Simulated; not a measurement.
# GaSn: the effect of target pressure

Crystal: GaSn.

```
Ga Sn
1.0
     0.00000    2.90288    3.09822
     2.72925    0.00000    3.09822
     2.72925    2.90288    0.00000
Ga Sn
1 1
Direct
  0.50000 0.50000 0.50000
  0.00000 0.00000 0.00000
```

The cell was built by a generator and needn't be a form met in nature.

Alike in all runs:

```yaml
Program: an electronic-structure code
Task: relaxation of cell and atoms
Functional: PBEsol
Potentials_or_basis: built-in PAW
Cutoff: "420 eV (not typed: the program's choice for these potentials)"
k_mesh: 8 × 8 × 8
Occupations: fermi-dirac, width 0.05 eV
Spin: no spin polarisation
```

Each run relaxes the cell or the atoms first.

| target pressure | target pressure | relaxed volume (Å³/atom) |
| --- | --- | --- |
| 0 GPa | - | 23.08 |
| 2 GPa | 2 GPa | ? |
| 5 GPa | 5 GPa | 21.45 |
| 10 GPa | 10 GPa | 20.27 |
| 20 GPa | 20 GPa | 18.61 |
| 30 GPa | 30 GPa | 17.51 |

Problem. What does the run with target pressure 2 GPa give?

Solution. Relaxed volume 22.35 Å³/atom.

Worked out: In Murnaghan's law V^(-B') rises as a straight line in P. The other rows fit best with B' = 4.2, V0 = 23.10 Å³/atom and B0 = 57 GPa, which gives 22.35 Å³/atom at 2 GPa, against the run's 22.35.

Caveats: the plane-wave basis is chosen anew once the cell has moved, so the energies of steps on either side of that aren't comparable; the PAW data sets come from PBE, with cores solved anew for the run's functional, which leaves a small shift of forces and pressure; the volume moved by over 15 % (some runs).

Timing: 6 timed runs behind this (PBEsol cell relaxation; inputs of 2 atoms) took 14 to 23 s of wall time each (median 18 s), on 2 threads of Arm Neoverse V2. Launch command: `dft run input.yaml --threads 2 --pin off --max-ram 5632MiB --backend cpu --events-out ev --progress --plain --runs-dir out`. The hosts were shared, and the program was a development build.
